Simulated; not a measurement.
# BePd: how the settings move a single-point run

Aim: see which settings change the result for BePd, by how much, and at what cost.

Computed with an electronic-structure code (reference: DFT, r2SCAN, PAW with the program's default frozen-core files, scalar-relativistic, unless a step's input says otherwise).

## Step 1: The system as given

The structure is cubic, space group Pm-3m (No. 221). The conventional cell has a = 2.813 Å, b = 2.813 Å, c = 2.813 Å, α = 90.00°, β = 90.00°, γ = 90.00°. Around Be (site symmetry m-3m) lie 8 Pd at 2.44 Å. Around Pd (site symmetry m-3m) lie 8 Be at 2.44 Å.

Structure file:

```xyz
2
Lattice="2.8130 0.0000 0.0000 0.0000 2.8130 0.0000 0.0000 0.0000 2.8130" Properties=species:S:1:pos:R:3 pbc="T T T"
Be    0.0000    0.0000    0.0000
Pd    1.4065    1.4065    1.4065
```

## Step 2: Reference

File input.yaml:

```yaml
crystal:
  lattice:
    - [2.813, 0.0, 0.0]
    - [0.0, 2.813, 0.0]
    - [0.0, 0.0, 2.813]
  atoms:
    - { symbol: Be, position: [0.0, 0.0, 0.0] }
    - { symbol: Pd, position: [0.5, 0.5, 0.5] }
kpoints:
  mp_grid: { grid: [12, 12, 12] }
  band_path:
    path:
      - [0.0, 0.0, 0.0]
      - [0.0, 0.5, 0.0]
      - [0.5, 0.5, 0.0]
      - [0.0, 0.0, 0.0]
      - [0.5, 0.5, 0.5]
      - [0.0, 0.5, 0.0]
      - [0.5, 0.5, 0.5]
      - [0.5, 0.5, 0.0]
    npoints: 5
scf:
  occupations: { method: fermi_dirac, width: 0.08 }
hamiltonian:
  xc: r2scan
  pseudopotentials: { kind: paw }
output:
  forces: true
  stress: true
  eigenvalues: true
  efg: { contact_densities: true }
```

Started as:

```
$ dft run input.yaml --threads 1 --pin off --max-ram 2048MiB --backend cpu --events-out ev --progress --plain --runs-dir out
```

## Step 3: Changed: dispersion d3bj

Edit input.yaml of step 2 so:

```diff
@@ -26,2 +26,3 @@
   pseudopotentials: { kind: paw }
+  dispersion: d3bj
 output:
```

Q: Predict the outcome of this session. Wanted: for each run, ending; energy change; pressure; gap; force.

The runs gave:

```
               run     ending                                     energy change  pressure (GPa)  gap (eV)  force (eV/Å)  cycles   time
         reference  converged                                                 0             0.0      0.00          0.00       6  6.9 s
1: dispersion d3bj  converged  -245.9 meV/atom (offset of the dispersion model)            -3.6      0.00          0.00       6    7 s
```

Residual by cycle in the longest SCF loop of each run; runs are numbered as in the table. The quantity is the density residual dr2, in eV.

```
cycle  reference    run 1
    1     0.0276   0.0276
    2    0.00419  0.00419
    3    0.00125  0.00125
    4     1.9e-5   1.9e-5
    5     1.3e-6   1.3e-6
    6     2.5e-9   2.5e-9
```

**Reading.** The energy moves by -245.9 meV/atom, nearly all of it the dispersion term itself (-245.9 meV/atom); that offset belongs to the model and is no gain or loss of stability; the pressure goes from 0.0 to -3.6 GPa. The damping parameters are borrowed, as the log notes.

Time and hardware: of two timed runs behind this (inputs of 2 atoms), the shorter needed 6.9 s of wall time and the longer 7 s, on one thread of Arm Neoverse V1. The hosts were shared with other jobs. The program was a development build.
